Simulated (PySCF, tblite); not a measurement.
# C₃H₁₀B₂NP: geometry, infrared bands and NMR shifts

Aim: predict the infrared bands and NMR shifts of C₃H₁₀B₂NP (`B/C=C(/C)B(N)P`).

Computed with tblite 0.8.0 and PySCF 2.14.0, with density-fitted response routines of our own, on a single molecule in the gas phase. Atoms are numbered from 0 throughout.

## Step 1: The starting structure

17 atoms, charge 0, multiplicity 1; geometry from: force field or distance geometry start.

Bonds of the start (Å): B0–C1 1.57, C1–C2 1.37, C2–C3 1.51, C2–B4 1.58, B4–N5 1.52, B4–P6 1.94, B0–H7 1.18, B0–H8 1.18, C1–H9 1.08, C3–H10 1.12, C3–H11 1.12, C3–H12 1.09, N5–H13 1.05, N5–H14 1.05, P6–H15 1.45, P6–H16 1.45.

## Step 2: Optimising the geometry with GFN2-xTB

The job: settings as JSON, then the geometry in Å.

```
{"job": {"kind": "relax", "xc": "GFN2-xTB", "basis": "xTB"}, "charge": 0, "multiplicity": 1}
B     -0.954600     2.345700     0.141500
C     -1.457100     0.860100     0.003000
C     -0.661100    -0.253300    -0.021700
C     -1.319600    -1.573700    -0.321800
B      0.912800    -0.229400     0.158800
N      1.565200     0.770400     1.097800
P      1.984700    -1.656800    -0.607100
H      0.180800     2.651400     0.061700
H     -1.760100     3.212300     0.162500
H     -2.531200     0.744300    -0.096000
H     -2.401000    -1.580800    -0.049300
H     -0.839800    -2.389500     0.282200
H     -1.222900    -1.814700    -1.383500
H      2.587100     0.530400     1.182800
H      1.143400     0.629200     2.045500
H      3.191100    -0.862500    -0.702200
H      1.575300    -1.371300    -1.964200
```

Launch:

```sh
OMP_NUM_THREADS=1 python probes_run.py task.json out
```

This one command runs all jobs of the session in turn.

What it wrote:

```text
step      E/eV     max force
  0    -527.01109    3.212
  1    -527.31147    2.329
  2    -527.51108    1.744
  3    -527.58656    1.015
  4    -527.69724    0.811
  5    -527.72498    0.653
  6    -527.79214    0.683
  7    -527.82038    0.474
  8    -527.83487    0.344
  9    -527.84900    0.472
 10    -527.85881    0.398
 11    -527.87285    0.393
 12    -527.88857    0.303
 13    -527.89604    0.332
 14    -527.90893    0.306
 15    -527.92040    0.378
 16    -527.92854    0.308
 17    -527.93247    0.155
 18    -527.93490    0.124
 19    -527.93731    0.120
 20    -527.93938    0.123
 21    -527.94083    0.114
 22    -527.94193    0.091
 23    -527.94292    0.088
 24    -527.94381    0.079
 25    -527.94448    0.065
 26    -527.94491    0.059
 27    -527.94526    0.060
 28    -527.94566    0.061
 29    -527.94621    0.078
 30    -527.94664    0.057
 31    -527.94704    0.059
 32    -527.94748    0.062
 33    -527.94816    0.088
 34    -527.94916    0.117
 35    -527.95037    0.102
 36    -527.95156    0.132
 37    -527.95271    0.132
 38    -527.95390    0.099
 39    -527.95507    0.095
 40    -527.95586    0.052
 41    -527.95629    0.047
 42    -527.95661    0.044
 43    -527.95703    0.054
 44    -527.95756    0.058
 45    -527.95811    0.071
 46    -527.95863    0.089
 47    -527.95922    0.087
 48    -527.96003    0.074
 49    -527.96113    0.090
 50    -527.96242    0.103
 51    -527.96376    0.111
 52    -527.96508    0.108
 53    -527.96597    0.135
 54    -527.96726    0.112
 55    -527.96827    0.059
 56    -527.96922    0.047
 57    -527.96977    0.049
 58    -527.97027    0.039
 59    -527.97054    0.037
 60    -527.97078    0.038
 61    -527.97109    0.049
 62    -527.97143    0.057
 63    -527.97185    0.046
 64    -527.97217    0.039
 65    -527.97250    0.038
 66    -527.97276    0.038
 67    -527.97306    0.038
 68    -527.97344    0.046
 69    -527.97386    0.053
 70    -527.97417    0.052
 71    -527.97437    0.046
 72    -527.97452    0.042
 73    -527.97474    0.043
 74    -527.97509    0.045
 75    -527.97555    0.038
 76    -527.97573    0.042
 77    -527.97600    0.042
 78    -527.97632    0.043
 79    -527.97666    0.043
 80    -527.97685    0.030
 81    -527.97694    0.024
 82    -527.97701    0.026
 83    -527.97711    0.028
 84    -527.97721    0.026
 85    -527.97730    0.022
 86    -527.97738    0.025
 87    -527.97749    0.033
 88    -527.97768    0.044
 89    -527.97794    0.046
 90    -527.97820    0.049
 91    -527.97847    0.059
 92    -527.97876    0.055
 93    -527.97909    0.046
 94    -527.97940    0.041
 95    -527.97958    0.030
 96    -527.97967    0.027
 97    -527.97973    0.021
 98    -527.97979    0.021
 99    -527.97986    0.014
100    -527.97989    0.012
101    -527.97992    0.013
102    -527.97995    0.016
103    -527.97999    0.016
104    -527.98005    0.014
105    -527.98010    0.015
106    -527.98014    0.017
107    -527.98017    0.014
108    -527.98022    0.015
109    -527.98028    0.020
110    -527.98036    0.019
111    -527.98042    0.022
112    -527.98046    0.020
113    -527.98050    0.015
114    -527.98054    0.016
115    -527.98058    0.012
116    -527.98061    0.015
117    -527.98063    0.015
118    -527.98067    0.016
119    -527.98074    0.025
120    -527.98088    0.031
121    -527.98109    0.037
122    -527.98130    0.031
123    -527.98145    0.029
124    -527.98153    0.028
125    -527.98160    0.025
126    -527.98171    0.019
127    -527.98181    0.020
128    -527.98190    0.020
129    -527.98198    0.017
130    -527.98206    0.016
131    -527.98212    0.014
132    -527.98215    0.016
133    -527.98218    0.015
134    -527.98222    0.015
135    -527.98229    0.017
136    -527.98235    0.020
137    -527.98241    0.022
138    -527.98247    0.021
139    -527.98254    0.023
140    -527.98265    0.024
141    -527.98278    0.028
142    -527.98288    0.023
143    -527.98296    0.025
144    -527.98301    0.017
145    -527.98305    0.013
146    -527.98308    0.010
147    -527.98310    0.008
```

The steps of the relaxation: (not every step is listed)

| step | energy from step 0 (eV) | largest force (eV/Å) |
| --- | --- | --- |
| 0 | 0.0000 | 3.2118 |
| 1 | -0.3004 | 2.3287 |
| 2 | -0.5000 | 1.7436 |
| 3 | -0.5755 | 1.0152 |
| 4 | -0.6861 | 0.8107 |
| 5 | -0.7139 | 0.6530 |
| 6 | -0.7811 | 0.6828 |
| 7 | -0.8093 | 0.4741 |
| 8 | -0.8238 | 0.3437 |
| 21 | -0.9297 | 0.1139 |
| 34 | -0.9381 | 0.1168 |
| 47 | -0.9481 | 0.0870 |
| 60 | -0.9597 | 0.0375 |
| 73 | -0.9637 | 0.0435 |
| 86 | -0.9663 | 0.0248 |
| 99 | -0.9688 | 0.0144 |
| 112 | -0.9694 | 0.0197 |
| 125 | -0.9705 | 0.0253 |
| 138 | -0.9714 | 0.0206 |
| 142 | -0.9718 | 0.0228 |
| 143 | -0.9719 | 0.0245 |
| 144 | -0.9719 | 0.0174 |
| 145 | -0.9720 | 0.0132 |
| 146 | -0.9720 | 0.0102 |
| 147 | -0.9720 | 0.0081 |

Distances of close pairs at the start and the end, largest changes first:

| bond | before (Å) | after (Å) | change (Å) |
| --- | --- | --- | --- |
| B4–N5 | 1.519 | 1.380 | -0.138 |
| P6–H15 | 1.448 | 1.386 | -0.062 |
| P6–H16 | 1.446 | 1.386 | -0.060 |
| N5–H13 | 1.053 | 1.008 | -0.045 |
| B0–C1 | 1.574 | 1.529 | -0.045 |
| N5–H14 | 1.047 | 1.007 | -0.040 |
| C3–H11 | 1.123 | 1.090 | -0.032 |
| C3–H10 | 1.115 | 1.089 | -0.027 |

The end geometry stands in the next job.

## Step 3: Harmonic vibrations with GFN2-xTB

The job: settings as JSON, then the geometry in Å.

```
{"job": {"kind": "ir", "xc": "GFN2-xTB", "basis": "xTB"}, "charge": 0, "multiplicity": 1}
B     -0.814631     2.282521    -0.054824
C     -1.375509     0.860675    -0.107822
C     -0.653152    -0.275651     0.019970
C     -1.309560    -1.621834    -0.092848
B      0.898880    -0.319073     0.239455
N      1.493301     0.198825     1.372599
P      1.974553    -1.283888    -1.033776
H      0.339626     2.469412     0.020279
H     -1.542614     3.200143    -0.097247
H     -2.443454     0.729459    -0.278025
H     -2.363889    -1.540913    -0.351244
H     -1.216808    -2.157734     0.852184
H     -0.797126    -2.218387    -0.850056
H      2.483102     0.165845     1.558914
H      0.975957     0.687275     2.085160
H      2.999854    -0.355381    -1.119839
H      1.344473    -0.809264    -2.172791
```

What it wrote:

```text
mode    cm-1     km/mol
  1      33.2      3.37
  2     107.2      4.17
  3     121.9      2.82
  4     142.9      4.64
  5     153.9      1.25
  6     187.0      0.16
  7     198.2      0.06
  8     239.9      0.28
  9     280.6      1.25
 10     411.9      4.83
 11     436.0      4.72
 12     480.5      9.82
 13     565.4      9.16
 14     582.6      1.17
 15     621.1    168.64
 16     714.0      5.74
 17     739.7     12.39
 18     765.2     13.20
 19     808.8     96.30
 20     842.4     13.63
 21     884.8     59.17
 22     984.6      7.78
 23    1006.4     81.51
 24    1017.1     25.85
 25    1071.6      3.87
 26    1143.6     24.13
 27    1155.5     17.14
 28    1222.9    102.57
 29    1327.6     37.53
 30    1382.8     61.14
 31    1390.0     17.08
 32    1466.2      7.82
 33    1474.6     22.67
 34    1529.1    110.40
 35    1592.5    173.03
 36    2285.8    125.19
 37    2373.4    167.09
 38    2617.8    176.84
 39    2640.4    173.42
 40    2973.1     83.61
 41    2976.5     40.29
 42    2999.7     23.11
 43    3018.2     44.73
 44    3465.0      2.61
 45    3500.5      0.21
```

The strongest bands and the atoms that carry them (share of the mass-weighted mode):

| cm⁻¹ | km/mol | atoms |
| --- | --- | --- |
| 621 | 168.6 | H14 50 %, H13 25 %, N5 20 % |
| 1223 | 102.6 | H8 33 %, B0 27 %, H7 26 % |
| 1529 | 110.4 | H14 38 %, H13 37 %, N5 19 % |
| 1592 | 173.0 | C2 49 %, C1 44 % |
| 2286 | 125.2 | H15 54 %, H16 44 % |
| 2373 | 167.1 | H16 53 %, H15 43 % |
| 2618 | 176.8 | H8 48 %, H7 48 % |
| 2640 | 173.4 | H7 44 %, H8 44 %, B0 11 % |

## Step 4: NMR shieldings: PBE0/pcSseg-1

Settings changed since step 3:

```diff
@@ -1,2 +1,2 @@
-{"job": {"kind": "ir", "xc": "GFN2-xTB", "basis": "xTB"}, "charge": 0, "multiplicity": 1}
+{"job": {"kind": "nmr", "xc": "PBE0", "basis": "pcSseg-1"}, "charge": 0, "multiplicity": 1}
 B     -0.814631     2.282521    -0.054824
```

Level: GIAO PBE0/pcSseg-1 NMR shielding, non-relativistic, gas phase.

What it wrote:

```text
coarse grid: 14320 points
cycle   1  E = -565.6060782217  dE =  5.952e-01  |g| = 4.439e-01  |ddm| = 3.553e+00
cycle   2  E = -565.6009660601  dE =  5.112e-03  |g| = 4.901e-01  |ddm| = 8.625e-01
cycle   3  E = -565.6589740961  dE = -5.801e-02  |g| = 7.711e-02  |ddm| = 4.658e-01
cycle   4  E = -565.6602130227  dE = -1.239e-03  |g| = 3.355e-02  |ddm| = 9.395e-02
cycle   5  E = -565.6604731808  dE = -2.602e-04  |g| = 1.143e-02  |ddm| = 4.212e-02
cycle   6  E = -565.6605114437  dE = -3.826e-05  |g| = 3.257e-03  |ddm| = 1.513e-02
cycle   7  E = -565.6605136944  dE = -2.251e-06  |g| = 9.711e-04  |ddm| = 2.871e-03
final grid: 132680 points
cycle   8  E = -565.6967538732  dE = -4.542e-05  |g| = 8.318e-03  |ddm| = 3.759e-02
cycle   9  E = -565.6967463041  dE =  7.569e-06  |g| = 1.001e-02  |ddm| = 1.777e-02
cycle  10  E = -565.6967720265  dE = -2.572e-05  |g| = 1.004e-03  |ddm| = 1.017e-02
cycle  11  E = -565.6967722723  dE = -2.458e-07  |g| = 3.161e-04  |ddm| = 1.068e-03
cycle  12  E = -565.6967722945  dE = -2.219e-08  |g| = 1.188e-04  |ddm| = 3.444e-04
cycle  13  E = -565.6967722977  dE = -3.228e-09  |g| = 3.611e-05  |ddm| = 1.199e-04
cycle  14  E = -565.6967722981  dE = -3.231e-10  |g| = 1.088e-05  |ddm| = 4.428e-05
converged SCF energy = -565.6967722981

GIAO shielding tensors (ppm)
atom      isotropic    diamagn.    paramagn.     s11        s22        s33       span
  0 B       32.294     195.515    -163.221    -20.619    -13.142    130.643    151.261
  1 C       38.488     254.198    -215.710    -71.619     29.169    157.914    229.533
  2 C      -13.887     261.124    -275.011   -140.908    -56.535    155.781    296.689
  3 C      153.634     249.442     -95.808    136.949    143.573    180.381     43.432
  4 B       54.327     196.752    -142.425     13.130     33.617    116.233    103.103
  5 N      146.349     317.490    -171.141     55.703    182.483    200.862    145.159
  6 P      557.323     968.240    -410.918    497.909    549.973    624.086    126.177
  7 H       24.780      32.025      -7.246     17.293     27.012     30.034     12.741
  8 H       24.927      30.545      -5.618     20.566     26.562     27.654      7.088
  9 H       24.361      32.916      -8.554     20.582     24.243     28.259      7.677
 10 H       29.645      30.819      -1.174     26.244     27.997     34.694      8.451
 11 H       29.340      29.564      -0.224     25.919     28.282     33.819      7.900
 12 H       29.247      30.331      -1.085     24.569     30.547     32.623      8.054
 13 H       27.336      30.852      -3.516     22.501     25.686     33.820     11.319
 14 H       27.571      32.615      -5.044     23.294     24.679     34.741     11.447
 15 H       30.017      30.932      -0.915     25.136     27.470     37.445     12.309
 16 H       30.072      31.402      -1.329     25.284     28.769     36.163     10.879
```

It took 58 s on 1 thread of Arm Neoverse N1, shared host; peak memory 0.8 GiB.

The references, computed at this level on geometries of the same kind, shield at (ppm): ¹H TMS 31.72, ¹³C TMS 186.9, ¹⁵N NH3 267.7, ³¹P H3PO4 318.4, ¹¹B BF3·OEt2 100.1. Their shielding less the atom's gives the shift. The references are single molecules in the gas phase, so shifts against H2O, NH3, PH3, H3PO4 or CFCl3 are not on the usual liquid scales and can be off by tens of ppm. Atoms listed in one row are averaged.

| atoms | environment | σ (ppm) | δ (ppm) | δ scaled to CDCl3 |
| --- | --- | --- | --- | --- |
| C2 | fully substituted alkene carbon | -13.9 | 200.8 | 194.1 |
| C1 | alkene CH | 38.5 | 148.4 | 143.0 |
| C3 | allylic methyl carbon | 153.6 | 33.3 | 30.6 |
| H9 | hydrogen on an alkene CH | 24.36 | 7.36 | 7.04 |
| H7, H8 | hydrogen on a boron bonded to C | 24.85 | 6.86 | – |
| H13, H14 | hydrogen on a nitrogen bonded to B | 27.45 | 4.26 | – |
| H10, H11, H12 | hydrogen on an allylic methyl carbon | 29.41 | 2.31 | 2.28 |
| H15, H16 | hydrogen on a phosphorus bonded to B | 30.04 | 1.67 | – |
| B0 | boron bonded to C, 2 H | 32.3 | 67.8 | – |
| B4 | boron bonded to C, N, P | 54.3 | 45.7 | – |
| N5 | nitrogen bonded to B, 2 H | 146.3 | 121.4 | – |
| P6 | phosphorus bonded to B, 2 H | 557.3 | -238.9 | – |

The scaled column applies a straight-line fit of computed shieldings to shifts measured in CDCl3 (root-mean-square error 0.16 ppm for H, 1.9 ppm for C).

The run also stored atomic charges by several schemes (e):

| atoms | Mulliken | IAO | Hirshfeld | ESP fit |
| --- | --- | --- | --- | --- |
| B0 | 0.14 | -0.02 | 0.10 | 0.35 |
| C1 | -0.27 | -0.29 | -0.14 | -0.50 |
| C2 | -0.41 | -0.01 | -0.01 | 0.25 |
| C3 | -0.19 | -0.42 | -0.11 | -0.53 |
| B4 | 0.35 | 0.08 | 0.12 | 0.36 |
| N5 | -0.42 | -0.51 | -0.22 | -0.84 |
| P6 | -0.14 | 0.04 | -0.01 | -0.42 |

Mayer bond orders: B0–C1 1.11, C1–C2 1.76, C2–C3 1.08, C2–B4 0.89, B4–N5 1.39, B4–P6 1.04.

Orbitals, density, ELF and potential are computed afterwards from the orbital file.

Frontier orbitals at PBE0/pcSseg-1, with the share of their density that lies nearest to each atom:

| orbital | energy (eV) | lies on |
| --- | --- | --- |
| HOMO | -7.03 | P6 53 %; B4 9 %; C1 9 % |
| LUMO | -1.88 | B0 33 %; C2 26 %; C1 8 % |

ELF in a plane through or near 6 of the atoms.

Ten even steps from ' ' (0.00) to '@' (1.00):
```
                                                        
                                                        
                                                        
          ==%%%%++::..++%%@@##..                        
        ==@@@@@@@@##++@@@@@@@@==                        
        **@@@@@@@@%%**@@@@@@@@--                        
        ==@@@@@@%%::%%##@@@@##                          
            ::--++====++--..    ....    ::****::        
              ..**@@@@##..    ..::--....**@@@@++        
          ==##%%##--..**++==++==++%%**++##%%##--        
        ..@@@@@@@@%%**%%##**##++##@@==....****--..      
          ##@@@@##--::++++==--::==##..==..##%%##--..    
            ::::      --++--..  ..++++==##@@@@%%==..    
                ==##**==++##%%==  ::%%@@@@@@@@%%--      
              ++@@@@%%++##@@@@@@::  ==##%%%%##==        
              --@@@@##::##@@@@@@--    ::++==::          
                ..::..  ::##%%##                        
                                                        
                                                        
                                                        
```
The map spans 11.1 Å across and 10.2 Å up, centred on the molecule. Atoms in the plane (x, y in Å): B0 (-1.6, 1.8), C1 (-1.6, 0.3), H7 (-0.6, 2.4), H8 (-2.6, 2.3), H9 (-2.5, -0.3), H12 (0.1, -2.5).

log10 of the density (e/Å³) in the same plane.

Ten even steps from '0' (-4.0) to '9' (1.1):
```
0000000000000000000000000000
0000001111111110000000000000
0000122222222221000000000000
0001234444444443210000000000
0012345666666654321100000000
0012356777778764332211100000
0012356778977654443333221000
0011345677876555554454432100
0001235677876555665566543210
0001346778877666677776643210
0001356777777776777877653310
0001245666677766678987654320
0000234555567665567777654310
0000123456667766556666543210
0000012456667776544554432100
0000002345556666433333321000
0000001233444554322222100000
0000000011222222100000000000
0000000000011110000000000000
0000000000000000000000000000
```
The map spans 11.1 Å across and 10.2 Å up, centred on the molecule. Atoms in the plane (x, y in Å): B0 (-1.6, 1.8), C1 (-1.6, 0.3), H7 (-0.6, 2.4), H8 (-2.6, 2.3), H9 (-2.5, -0.3), H12 (0.1, -2.5).

On the surface of density 0.002 e/bohr³ the electrostatic potential runs from -0.98 V near P6 to 1.86 V near H13.

## Step 5: Summary of results

| quantity | value |
| --- | --- |
| strongest single infrared mode (GFN2-xTB) | 2618 cm⁻¹, 177 km/mol |
| zero-point energy (GFN2-xTB) | 80.0 kcal/mol |
| ¹³C shifts against TMS (PBE0/pcSseg-1) | 200.8, 148.4, 33.3 ppm |
| ¹H shifts against TMS (PBE0/pcSseg-1, means over atoms taken as alike) | 7.36, 6.86, 4.26, 2.31, 1.67 ppm |
| ¹¹B shifts against BF3·OEt2 (PBE0/pcSseg-1) | 67.8, 45.7 ppm |
| ¹⁵N shifts against NH3 (PBE0/pcSseg-1) | 121.4 ppm |
| ³¹P shifts against H3PO4 (PBE0/pcSseg-1) | -238.9 ppm |
| surface potential, least and greatest | -0.98 V and 1.86 V |

Over 147 steps the energy fell by 0.972 eV; of the close pairs, B4–N5 changed most, 1.519 to 1.380 Å. No mode is imaginary among the 45: a minimum at this level. The strongest single mode, at 2618 cm⁻¹, moves mainly H8 and H7. GFN2-xTB is a fitted tight-binding method: band positions and strengths are rough. Its intensities can rank the bands wrongly. At PBE0/pcSseg-1: The largest span, 297 ppm, is at C2, where the paramagnetic term is -275 ppm. At PBE0/pcSseg-1, counted by nearest atom on the grid, the HOMO lies on P6 53 %; B4 9 %, the LUMO on B0 33 %; C2 26 %.
